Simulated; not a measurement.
**Ag3F: one candidate of a structure search**

Aim: relax a trial structure of Ag3F and see where it ends.

Computed with an electronic-structure code (DFT PBE, scalar-relativistic, plane waves, PAW, unless a step's input says otherwise).

### 1 The starting structure

The structure is hexagonal, space group P6/mmm (No. 191). The conventional cell has a = 4.801 Å, b = 4.801 Å, c = 4.024 Å, α = 90.00°, β = 90.00°, γ = 120.00°. Ag (site symmetry mmm) is surrounded by 4 Ag at 2.40 Å and 4 F at 3.13 Å. Around F (site symmetry 6/mmm) lie 12 Ag at 3.13 Å.

Structure file:

```cif
data_structure
_symmetry_space_group_name_H-M 'P6/mmm'
_symmetry_Int_Tables_number 191
_cell_length_a 4.8014
_cell_length_b 4.8014
_cell_length_c 4.0244
_cell_angle_alpha 90.000
_cell_angle_beta 90.000
_cell_angle_gamma 120.000
_cell_volume 80.35
loop_
_atom_site_label
_atom_site_type_symbol
_atom_site_symmetry_multiplicity
_atom_site_Wyckoff_symbol
_atom_site_fract_x
_atom_site_fract_y
_atom_site_fract_z
_atom_site_occupancy
Ag1 Ag 3 g 0.50000 0.00000 0.50000 1
F1 F 1 a 0.00000 0.00000 0.00000 1
```

Recipe of the guess: random cell by space group and Wyckoff sites (P6/mmm, No. 191). Its size is a rough estimate.

### 2 A first look at the guess

Contents of input.yaml:

```yaml
crystal:
  lattice:
    - [4.80141632, 0.0, 0.0]
    - [-2.40070816, 4.15814851, 0.0]
    - [0.0, 0.0, 4.02438659]
  atoms:
    - { symbol: Ag, position: [0.5, 0.0, 0.5] }
    - { symbol: Ag, position: [0.0, 0.5, 0.5] }
    - { symbol: Ag, position: [0.5, 0.5, 0.5] }
    - { symbol: F, position: [0.0, 0.0, 0.0] }
basis:
  ecutwfc: 420
kpoints:
  mp_grid: { grid: [6, 6, 4] }
hamiltonian:
  xc: pbe
scf:
  occupations: { method: gaussian, width: 0.1 }
  lower_state_search: "off"
output:
  forces: true
  stress: true
  eigenvalues: true
```

The run is started by

```sh
$ dft run input.yaml --threads 1 --pin off --max-ram 2048MiB --backend cpu --events-out ev --progress --plain --runs-dir out
```

Output, shortened:

```text
[...]
SCF converged after 8 iterations
Free energy (F): -23574.617379 eV
[...]
E sigma→0 (E₀):  -23574.614832 eV
Entropy (-TS):   -0.005093 eV (-1.273 meV/atom)
Fermi energy:    9.157831 eV
[...]
--- Forces (eV/Å), atoms counted from 1 ---
  atom   1  Ag    -0.00000000    -0.00000000     0.00000000
  atom   2  Ag     0.00000000     0.00000000     0.00000000
  atom   3  Ag     0.00000000     0.00000000     0.00000000
  atom   4  F     -0.00000000     0.00000000     0.00000000
[...]
--- Stress (GPa, compression-positive) ---
       33.205259       0.000000      -0.000000
        0.000000      33.205259      -0.000000
       -0.000000      -0.000000      -3.704872
  P = ⅓ Tr σ = 20.9019 GPa (209.019 kbar)
--- Band table (eV; the first three rows and the last of 21) ---
[...]
```

Run time: 4 s. Hardware: 1 thread of Arm Neoverse V1, shared host; peak memory 0.41 GiB.

From the probe: pressure 20.9 GPa, largest force 0.00 eV/Å, gap on this mesh none (metal). A guess like this is first relaxed loosely on the coarse mesh.

### 3 A loose first relaxation

input.yaml: that of step 2 with these lines changed.

```diff
@@ -23 +23,6 @@
   eigenvalues: true
+relax:
+  adjacent_minimum: "off"
+  f_tol: 0.04
+  max_steps: 70
+  cell: { stress_tol: 0.4 }
```

The run is started by

```sh
$ dft run input.yaml --threads 1 --pin off --max-ram 2048MiB --backend cpu --events-out ev --progress --plain --runs-dir out
```

Output:

```text
Warning: RAYON_NUM_THREADS=1 ignored (pool sized by the plan → 1); use --threads N
Engine: dft, aarch64-unknown-linux-gnu
Pseudopotentials: kind: paw
Pseudopotential: Ag, paw, valence charge 19, recommended cutoff 420 eV (normal), Ag.paw
Pseudopotential: F, paw, valence charge 7, recommended cutoff 420 eV (normal), F.paw
Functional definition: PBE
  parameter kappa = 0.804
  parameter beta = 0.06672455060314922
  exchange = pbe_x(kappa = kappa, mu = beta*pi^2/3)
  correlation = pbe_c(beta = beta)
Crystal: 4 atoms, lattice volume = 80.347 Å³
Basis set: ecut = 420 eV, 1585 PW (Γ), exchange–correlation on 72×72×54 points (8 copies of the dense FFT grid, shifted against one another)
Bands: 39, of which v1, the nominal top of the filled ones, is band 32 counted from 1 (31 counted from 0)
Symmetry: 24 space group operations
Space group: P6/mmm (ITA 191), of the structure as read, at distance tolerance 4.3e-5 Å
k-points: 21 of 144
Non-local potential: Ag, projectors of the file, l = 0: 3, l = 1: 2, l = 2: 2, l = 3: 1
Non-local potential: F, projectors of the file, l = 0: 2, l = 1: 2, l = 2: 1
PAW form: soft (Blöchl's): semilocal exchange-correlation on the pseudo side does not see the compensation charge
PAW one-centre angular grid: Ag, 590 points (default); XC on 64 Gauss nodes
PAW one-centre angular grid: F, 110 points (default); XC on 64 Gauss nodes
Initial density: superposition of atomic densities (neutral atoms: chi_scale 0, normalization atom), corrected by the library's trained network
Initial wavefunctions: pseudopotential atomic-orbital guess
Functional: x = pbe(κ = 0.804, μ = 0.2195149727645171), c = pbe(β = 0.06672455060314922)
SCF iter   1: F=—  HF=-23574.632448 eV  |F-HF|=—  |Δ(HF+E_count)|=         —  Δρ=9.12e-3  dr2=7.60e-2  ethr=1.77e-3  ⟨swp⟩=5.9  Hψ=3092  notcnv=0  defer=6
preconditioner: auto → none  [metal: Δε(μ)=0.096 eV  Ē_g=10.924 eV  σ=0.100 eV  W_gap=0.49  n_scr=26 (ndim 8)  ℏωp=26.2 eV  f_vac=0.151  D(μ)=0.95/eV (n_scr^D=0)  sad-step TF]
SCF iter   2: F=—  HF=-23574.620710 eV  |F-HF|=—  |Δ(HF+E_count)|=   1.17e-2  Δρ=4.00e-3  dr2=1.14e-2  ethr=1.19e-4  ⟨swp⟩=2.5  Hψ=1423  notcnv=0  defer=16
SCF iter   3: F=—  HF=-23574.618093 eV  |F-HF|=—  |Δ(HF+E_count)|=   2.62e-3  Δρ=2.68e-3  dr2=4.59e-3  ethr=1.79e-5  ⟨swp⟩=2.0  Hψ=1199  notcnv=0  defer=16
SCF iter   4: F=—  HF=-23574.617514 eV  |F-HF|=—  |Δ(HF+E_count)|=   5.79e-4  Δρ=1.77e-3  dr2=1.99e-3  ethr=7.18e-6  ⟨swp⟩=2.0  Hψ=1196  notcnv=0  defer=16
SCF iter   5: F=—  HF=-23574.617296 eV  |F-HF|=—  |Δ(HF+E_count)|=   2.18e-4  Δρ=6.91e-4  dr2=2.97e-4  ethr=3.11e-6  ⟨swp⟩=2.0  Hψ=838  notcnv=0  defer=16
SCF iter   6: F=—  HF=-23574.617268 eV  |F-HF|=—  |Δ(HF+E_count)|=   2.81e-5  Δρ=1.78e-4  dr2=1.92e-5  ethr=4.64e-7  ⟨swp⟩=2.0  Hψ=1192  notcnv=0  defer=16
SCF iter   7: F=—  HF=-23574.617379 eV  |F-HF|=—  |Δ(HF+E_count)|=   1.11e-4  Δρ=2.17e-5  dr2=2.78e-7  ethr=2.99e-8  ⟨swp⟩=2.0  Hψ=1194  notcnv=0  defer=16
SCF iter   8: F=-23574.617379 eV  HF=-23574.617379 eV  |F-HF|=1.82e-11  |Δ(HF+E_count)|=   3.59e-8  Δρ=1.03e-6  dr2=7.31e-10  ethr=1.56e-10  ⟨swp⟩=9.1  Hψ=3310  notcnv=0
SCF 1 converged in 8 iterations: F = -23574.617379 eV  dr2 = 7.31e-10
relax step   1: F+E_penalty+E_count = -23574.61737903 eV  Δ(F+E_penalty+E_count) = +0.000e0 eV  max|allowed force component| = 1.115e-28 eV/Å  Δτ_max = 0.0000 Å  P = +20.902 GPa  Ω = 80.347 Å³  (8 SCF iters, dr2 threshold 1.00e-7 eV, accepted)
Crystal: 4 atoms, lattice volume = 87.388 Å³
Basis set: ecut = 420 eV, 1699 PW (Γ), exchange–correlation on 72×72×54 points (8 copies of the dense FFT grid, shifted against one another)
Initial density: handed on by an earlier stage of this run
Initial wavefunctions: those handed on with the density
iter 1 solved again at ethr=4.28e-4 eV; its pass at ethr=3.10e-3 eV (dr2=2.74e-1 eV) is discarded
SCF iter   1: F=—  HF=-23575.816756 eV  |F-HF|=—  |Δ(HF+E_count)|=         —  Δρ=1.57e-2  dr2=2.75e-1  ethr=4.28e-4  ⟨swp⟩=1.4  Hψ=4245  notcnv=0
preconditioner: auto → LDOS  [metal: Δε(μ)=0.071 eV  Ē_g=10.231 eV  σ=0.100 eV  W_gap=0.37  n_scr=26 (ndim 8)  ℏωp=25.1 eV  f_vac=0.161  D(μ)=1.89/eV (n_scr^D=8)  β→1.0]
SCF iter   2: F=—  HF=-23575.766904 eV  |F-HF|=—  |Δ(HF+E_count)|=   4.99e-2  Δρ=4.96e-3  dr2=8.42e-3  ethr=4.28e-4  ⟨swp⟩=2.0  Hψ=1379  notcnv=0
SCF iter   3: F=—  HF=-23575.766209 eV  |F-HF|=—  |Δ(HF+E_count)|=   6.96e-4  Δρ=2.47e-3  dr2=3.84e-3  ethr=1.32e-5  ⟨swp⟩=2.0  Hψ=1410  notcnv=0  defer=1
SCF iter   4: F=—  HF=-23575.765741 eV  |F-HF|=—  |Δ(HF+E_count)|=   4.68e-4  Δρ=4.38e-4  dr2=1.62e-4  ethr=5.99e-6  ⟨swp⟩=2.0  Hψ=1198  notcnv=0  defer=1
SCF iter   5: F=—  HF=-23575.765801 eV  |F-HF|=—  |Δ(HF+E_count)|=   5.98e-5  Δρ=1.91e-4  dr2=2.34e-5  ethr=2.53e-7  ⟨swp⟩=2.1  Hψ=1211  notcnv=0  defer=1
SCF iter   6: F=—  HF=-23575.765795 eV  |F-HF|=—  |Δ(HF+E_count)|=   5.54e-6  Δρ=4.52e-5  dr2=1.60e-6  ethr=3.66e-8  ⟨swp⟩=2.2  Hψ=1270  notcnv=0  defer=1
SCF iter   7: F=-23575.765795 eV  HF=-23575.765795 eV  |F-HF|=3.04e-9  |Δ(HF+E_count)|=   1.19e-7  Δρ=9.05e-6  dr2=5.26e-8  ethr=6.25e-10  ⟨swp⟩=7.9  Hψ=3351  notcnv=0
SCF 2 converged in 7 iterations: F = -23575.765795 eV  dr2 = 5.26e-8
relax step   2: F+E_penalty+E_count = -23575.76579522 eV  Δ(F+E_penalty+E_count) = -1.148e0 eV  max|allowed force component| = 5.496e-29 eV/Å  Δτ_max = 0.0000 Å  P = +7.961 GPa  Ω = 87.388 Å³  energy of the carried Pulay correction = -9.449e-3 eV  (7 SCF iters, dr2 threshold 4.00e-7 eV, accepted)
Crystal: 4 atoms, lattice volume = 88.563 Å³
Basis set: ecut = 420 eV, 1747 PW (Γ), exchange–correlation on 72×72×54 points (8 copies of the dense FFT grid, shifted against one another)
iter 1 solved again at ethr=5.29e-5 eV; its pass at ethr=3.10e-3 eV (dr2=3.39e-2 eV) is discarded
SCF iter   1: F=—  HF=-23576.252367 eV  |F-HF|=—  |Δ(HF+E_count)|=         —  Δρ=7.50e-3  dr2=3.40e-2  ethr=5.29e-5  ⟨swp⟩=1.3  Hψ=4219  notcnv=0
preconditioner: auto → LDOS  [metal: Δε(μ)=0.021 eV  Ē_g=9.939 eV  σ=0.100 eV  W_gap=0.11  n_scr=26 (ndim 8)  ℏωp=25.0 eV  f_vac=0.129  D(μ)=3.29/eV (n_scr^D=26)  β→1.0]
SCF iter   2: F=—  HF=-23576.245981 eV  |F-HF|=—  |Δ(HF+E_count)|=   6.39e-3  Δρ=3.36e-3  dr2=2.62e-3  ethr=5.29e-5  ⟨swp⟩=2.0  Hψ=1231  notcnv=0
SCF iter   3: F=—  HF=-23576.246122 eV  |F-HF|=—  |Δ(HF+E_count)|=   1.42e-4  Δρ=1.18e-3  dr2=1.45e-3  ethr=4.10e-6  ⟨swp⟩=2.0  Hψ=1317  notcnv=0
SCF iter   4: F=—  HF=-23576.246151 eV  |F-HF|=—  |Δ(HF+E_count)|=   2.91e-5  Δρ=8.26e-4  dr2=5.15e-4  ethr=2.27e-6  ⟨swp⟩=2.0  Hψ=1168  notcnv=0
SCF iter   5: F=—  HF=-23576.246064 eV  |F-HF|=—  |Δ(HF+E_count)|=   8.78e-5  Δρ=1.64e-4  dr2=4.26e-5  ethr=8.05e-7  ⟨swp⟩=2.8  Hψ=1533  notcnv=0
SCF iter   6: F=—  HF=-23576.246032 eV  |F-HF|=—  |Δ(HF+E_count)|=   3.15e-5  Δρ=6.82e-5  dr2=6.32e-6  ethr=6.66e-8  ⟨swp⟩=1.0  Hψ=802  notcnv=0
SCF iter   7: F=-23576.246032 eV  HF=-23576.246032 eV  |F-HF|=1.42e-7  |Δ(HF+E_count)|=   1.27e-7  Δρ=1.34e-5  dr2=2.54e-7  ethr=6.25e-10  ⟨swp⟩=5.0  Hψ=3286  notcnv=0
the search or the solves at the SCF's close seem to have found levels that the self-consistency loop had missed (the run counts 1). By its estimate they hold under 1e-12 electrons; where the run keeps them, the occupations were computed again with them
SCF 3 converged in 7 iterations: F = -23576.246032 eV  dr2 = 2.54e-7
relax step   3: F+E_penalty+E_count = -23576.24603193 eV  Δ(F+E_penalty+E_count) = -4.802e-1 eV  max|allowed force component| = 1.833e-29 eV/Å  Δτ_max = 0.0000 Å  P = +2.140 GPa  Ω = 88.563 Å³  energy of the carried Pulay correction = -1.122e-2 eV  (7 SCF iters, dr2 threshold 4.00e-7 eV, accepted)
[... from here on, the SCF cycles and remarks between the steps are left out ...]
relax step   4: F+E_penalty+E_count = -23576.56015076 eV  Δ(F+E_penalty+E_count) = -3.141e-1 eV  max|allowed force component| = 1.381e-29 eV/Å  Δτ_max = 0.0000 Å  P = -0.862 GPa  Ω = 86.944 Å³  energy of the carried Pulay correction = -9.442e-3 eV  (6 SCF iters, dr2 threshold 4.00e-7 eV, accepted)
relax step   5: F+E_penalty+E_count = -23576.87511906 eV  Δ(F+E_penalty+E_count) = -3.150e-1 eV  max|allowed force component| = 3.537e-29 eV/Å  Δτ_max = 0.0000 Å  P = -2.354 GPa  Ω = 83.843 Å³  energy of the carried Pulay correction = -5.660e-3 eV  (6 SCF iters, dr2 threshold 4.00e-7 eV, accepted)
relax step   6: F+E_penalty+E_count = -23577.18871121 eV  Δ(F+E_penalty+E_count) = -3.136e-1 eV  max|allowed force component| = 1.565e-29 eV/Å  Δτ_max = 0.0000 Å  P = -3.105 GPa  Ω = 80.055 Å³  energy of the carried Pulay correction = -7.624e-4 eV  (7 SCF iters, dr2 threshold 4.00e-7 eV, accepted)
relax step   7: F+E_penalty+E_count = -23577.47889646 eV  Δ(F+E_penalty+E_count) = -2.902e-1 eV  max|allowed force component| = 2.261e-29 eV/Å  Δτ_max = 0.0000 Å  P = -2.595 GPa  Ω = 75.548 Å³  energy of the carried Pulay correction = +5.446e-3 eV  (7 SCF iters, dr2 threshold 4.00e-7 eV, accepted)
relax step   8: F+E_penalty+E_count = -23577.64779686 eV  Δ(F+E_penalty+E_count) = -1.689e-1 eV  max|allowed force component| = 4.010e-29 eV/Å  Δτ_max = 0.0000 Å  P = -0.311 GPa  Ω = 70.868 Å³  energy of the carried Pulay correction = +1.231e-2 eV  (7 SCF iters, dr2 threshold 4.00e-7 eV, accepted)
relax step   9: F+E_penalty+E_count = -23577.65127852 eV  Δ(F+E_penalty+E_count) = -3.482e-3 eV  max|allowed force component| = 4.365e-29 eV/Å  Δτ_max = 0.0000 Å  P = -0.136 GPa  Ω = 70.482 Å³  energy of the carried Pulay correction = +1.289e-2 eV  (6 SCF iters, dr2 threshold 4.00e-7 eV, accepted)
relax step  10: F+E_penalty+E_count = -23577.71745893 eV  Δ(F+E_penalty+E_count) = -6.618e-2 eV  max|allowed force component| = 8.875e-29 eV/Å  Δτ_max = 0.0000 Å  P = +1.173 GPa  Ω = 70.482 Å³  stress off target by 1.82e0 GPa  SCF on the basis re-selected at this cell (its energy is not comparable with the rows above)  (6 SCF iters)
relax step  11: F+E_penalty+E_count = -23577.72259350 eV  Δ(F+E_penalty+E_count) = -5.135e-3 eV  max|allowed force component| = 3.551e-29 eV/Å  Δτ_max = 0.0000 Å  P = +0.115 GPa  Ω = 71.414 Å³  energy of the carried Pulay correction = -1.335e-3 eV  (6 SCF iters, dr2 threshold 4.00e-7 eV, accepted)
iter 1 solved again at ethr=1.96e-8 eV; its pass at ethr=3.10e-3 eV (dr2=1.25e-5 eV) is discarded
SCF iter   1: F=—  HF=-23577.724036 eV  |F-HF|=—  |Δ(HF+E_count)|=         —  Δρ=9.82e-5  dr2=1.11e-6  ethr=1.96e-8  ⟨swp⟩=3.2  Hψ=4925  notcnv=0
preconditioner: auto → Resta (q_TF=auto, 2.679 Å⁻¹)  ε∞=7.5  [insulator: Δε(μ)=0.120 eV  Ē_g=10.900 eV  σ=0.100 eV  W_gap=0.51  n_scr=32 (ndim 8)  ℏωp=27.8 eV  f_vac=0.000  D(μ)=1.01/eV (n_scr^D=6)  ε∞_Penn≈7.5]
SCF iter   2: F=—  HF=-23577.723993 eV  |F-HF|=—  |Δ(HF+E_count)|=   4.36e-5  Δρ=4.47e-5  dr2=1.75e-7  ethr=1.74e-9  ⟨swp⟩=2.0  Hψ=1238  notcnv=0
SCF iter   3: F=—  HF=-23577.723995 eV  |F-HF|=—  |Δ(HF+E_count)|=   2.15e-6  Δρ=8.32e-6  dr2=1.47e-8  ethr=2.74e-10  ⟨swp⟩=2.0  Hψ=1239  notcnv=0
iter 4 did not close the SCF: its close was put off for the readings that it lacked (scf_convergence_deferred on its scf_iter line)
SCF iter   4: F=-23577.723995 eV  HF=-23577.723995 eV  |F-HF|=3.17e-10  |Δ(HF+E_count)|=   6.52e-8  Δρ=1.05e-6  dr2=9.22e-10  ethr=2.30e-11  ⟨swp⟩=2.0  Hψ=1239  notcnv=0
iter 5 did not close the SCF: its close was put off for the readings that it lacked (scf_convergence_deferred on its scf_iter line)
SCF iter   5: F=-23577.723995 eV  HF=-23577.723995 eV  |F-HF|=7.28e-12  |Δ(HF+E_count)|=  4.29e-10  Δρ=4.13e-7  dr2=2.18e-10  ethr=1.44e-12  ⟨swp⟩=2.1  Hψ=1059  notcnv=0
SCF iter   6: F=-23577.723995 eV  HF=-23577.723995 eV  |F-HF|=7.28e-12  |Δ(HF+E_count)|=  5.09e-11  Δρ=1.29e-7  dr2=7.41e-12  ethr=1.00e-12  ⟨swp⟩=1.8  Hψ=2189  notcnv=0
SCF 12 converged in 6 iterations: F = -23577.723995 eV  dr2 = 7.41e-12
relax step  12: F+E_penalty+E_count = -23577.72399480 eV  Δ(F+E_penalty+E_count) = -1.401e-3 eV  max|allowed force component| = 1.499e-29 eV/Å  Δτ_max = 0.0000 Å  P = +0.142 GPa  Ω = 71.414 Å³  stress off target by 2.40e-1 GPa  SCF on the basis re-selected at this cell (its energy is not comparable with the rows above)  (6 SCF iters)
basis re-selected at this cell: Δ(F+E_penalty+E_count) = -1.401e-3 eV, ΔP = +0.028 GPa vs the last step (what re-selecting the basis moved, of the pressure what is left beyond the Pulay correction that the steps carried, after the strain that the cell walked since its last selection, with what the two solves' SCF thresholds leave and, on support functions, any second-order correction that the steps lacked; it is no measure of the basis error at this ecutwfc). This SCF's stress stands 2.40e-1 GPa from its target on what of the cell is left free (relax.cell.stress_tol is 4.00e-1 GPa) and its largest allowed force component is 1.50e-29 eV/Å (relax.f_tol is 4.00e-2 eV/Å): within both
SCF converged after 6 iterations
Free energy (F): -23577.723995 eV
Harris-Foulkes:  -23577.723995 eV  (|F-HF|=7.28e-12)
Internal energy: -23577.718955 eV  (E = F + TS)
E sigma→0 (E₀):  -23577.721475 eV
Entropy (-TS):   -0.005040 eV (-1.260 meV/atom)
Fermi energy:    11.090424 eV
--- Per-component energies (eV) ---
  E_band       = -974.631251
  E_kinetic    = 1786.631070
  E_local      = -8468.762776  (includes V_loc(G=0)·N_el)
  E_nonlocal   = 317.171905
  E_hartree    = 3749.331265
  E_xc         = -631.116986
  E_vxc        = -802.317222  (∫ρ·V_xc dr)
  E_paw        = -11909.597271  (= ΣΔE_a)
  E_vpaw       = -1306.019555  (= ΣTr[D̂ρ^β])
  E_aug_tail   = 0.002900  (compensation charges beyond the density's cutoff)
  E_ewald      = -8421.379061
  E_smearing   = -0.005040  (= −TS)
  E_closure    = -0.000000  (closes the sum)
  Σ components = -23577.723995   (vs F -23577.723995, Δ=0.00e0)
--- Forces (eV/Å), atoms counted from 1 ---
  atom   1  Ag    -0.00000000     0.00000000     0.00000000
  atom   2  Ag    -0.00000000     0.00000000     0.00000000
  atom   3  Ag     0.00000000    -0.00000000     0.00000000
  atom   4  F      0.00000000    -0.00000000     0.00000000
  max |Σ_I F_I| component: 2.42e-29 eV/Å
--- Stress (GPa, compression-positive) ---
        0.240076      -0.000000      -0.000000
       -0.000000       0.240076       0.000000
        0.000000       0.000000      -0.053527
  P = ⅓ Tr σ = 0.1422 GPa (1.422 kbar)
--- Band table (eV; the first three rows and the last of 21) ---
  k-point 0: bands = ["-79.8903", "-79.8702", "-79.8702", "-43.5980", "-43.4251", "-43.4251", "-43.3397", "-43.3196", "-43.3196", "-43.2588", "-43.2588", "-43.2025", "-9.1429", "4.9790", "5.9348", "6.3218", "6.3218", "6.6787", "6.6787", "7.5917", "7.6412", "8.2295", "8.2295", "8.5537", "8.5537", "8.6903", "8.6903", "8.9229", "8.9401", "8.9401", "9.5848", "10.5271", "11.7994", "15.5638", "15.5638", "16.0888", "16.0888", "23.1838", "25.9382"]
  k-point 1: bands = ["-79.8850", "-79.8650", "-79.8650", "-43.5909", "-43.4191", "-43.4191", "-43.4099", "-43.3875", "-43.3875", "-43.2530", "-43.2530", "-43.1970", "-9.0160", "5.3433", "6.4181", "6.4855", "6.4855", "7.1061", "7.1435", "7.1435", "7.9465", "7.9903", "7.9903", "8.4494", "8.4632", "8.4632", "8.6346", "8.6346", "9.4786", "9.4786", "9.6131", "10.1330", "13.8442", "16.0259", "16.0259", "17.2317", "17.2317", "19.7452", "24.2809"]
  k-point 2: bands = ["-79.8797", "-79.8598", "-79.8598", "-43.5837", "-43.4794", "-43.4549", "-43.4549", "-43.4132", "-43.4132", "-43.2472", "-43.2472", "-43.1915", "-8.8845", "5.6358", "5.6416", "6.5028", "6.5028", "6.6424", "6.6424", "7.1274", "8.0189", "8.0721", "8.0721", "8.6671", "8.6671", "9.4714", "9.6415", "9.6613", "9.6613", "9.8644", "9.8644", "11.8236", "14.1373", "16.0396", "17.3303", "17.3303", "18.5377", "18.5377", "21.6348"]
  k-point 20: bands = ["-79.8697", "-79.8697", "-79.8598", "-43.4911", "-43.4911", "-43.4672", "-43.4672", "-43.4549", "-43.3918", "-43.2691", "-43.2273", "-43.2273", "-8.8865", "6.4318", "6.4318", "6.9663", "6.9960", "6.9960", "7.0110", "7.3740", "7.3740", "7.7934", "7.8904", "7.8904", "8.1024", "8.7230", "8.7230", "9.0381", "9.4256", "9.5036", "9.5036", "14.5184", "14.5184", "14.7840", "14.7840", "17.3062", "17.4582", "21.8147", "21.8147"]
--- Relaxed structure (10 steps of the walk, 10 accepted, 2 SCFs on fresh bases) ---
  F+E_penalty+E_count = -23577.72399480 eV   max|allowed force component| = 1.499e-29 eV/Å   (the final SCF, on the basis selected at the relaxed cell)
  cell:  # Å, volume = 71.4136 Å³
    - [5.453452364818119, 7.500465363100731e-34, 1.5567028171980345e-17]
    - [-2.7267261824090596, 4.722828286260813, -7.783514085990174e-18]
    - [1.3047762415417511e-17, -1.1974550921911077e-33, 2.7727290087632745]
  atoms:
    - { symbol: Ag, position: [0.5, -2.9472814351123224e-34, 0.5] }
    - { symbol: Ag, position: [-1.1962846232592586e-18, 0.5, 0.5] }
    - { symbol: Ag, position: [0.5, 0.5, 0.5] }
    - { symbol: F, position: [-4.810443495977146e-34, 1.583100832242653e-34, 5.934729841099874e-67] }
```

It took 51 s on 1 thread of Arm Neoverse V1, shared host; peak memory 0.43 GiB.

The steps of the relaxation:

```csv
step,energy from step 1 (eV/cell),largest force component (eV/Å),pressure (GPa),volume (Å³)
1,0.0000,0.0000,20.90,80.35
2,-1.1484,0.0000,7.96,87.39
3,-1.6287,0.0000,2.14,88.56
4,-1.9428,0.0000,-0.86,86.94
5,-2.2577,0.0000,-2.35,83.84
6,-2.5713,0.0000,-3.11,80.05
7,-2.8615,0.0000,-2.60,75.55
8,-3.0304,0.0000,-0.31,70.87
9,-3.0339,0.0000,-0.14,70.48
10,-3.1001,0.0000,1.17,70.48
11,-3.1052,0.0000,0.11,71.41
12,-3.1066,0.0000,0.14,71.41
```

Step 1 is the start. Steps 10, 12 each repeat the geometry before them on a plane-wave basis chosen anew, so the energy can jump there without any move.

|  | before | after | change |
| --- | --- | --- | --- |
| a (Å) | 4.801 | 5.453 | +13.6 % |
| b (Å) | 4.801 | 5.453 | +13.6 % |
| c (Å) | 4.024 | 2.773 | -31.1 % |
| volume (Å³/atom) | 20.09 | 17.85 | -11.1 % |
| shortest distance (Å) | 2.401 | 2.727 | +13.6 % |
| space group (0.01 Å) | P6/mmm | P6/mmm | same |

Forces and stress were held to the start's 24 operations: a distortion of lower symmetry was not tested.

[end of part 1 of 2]
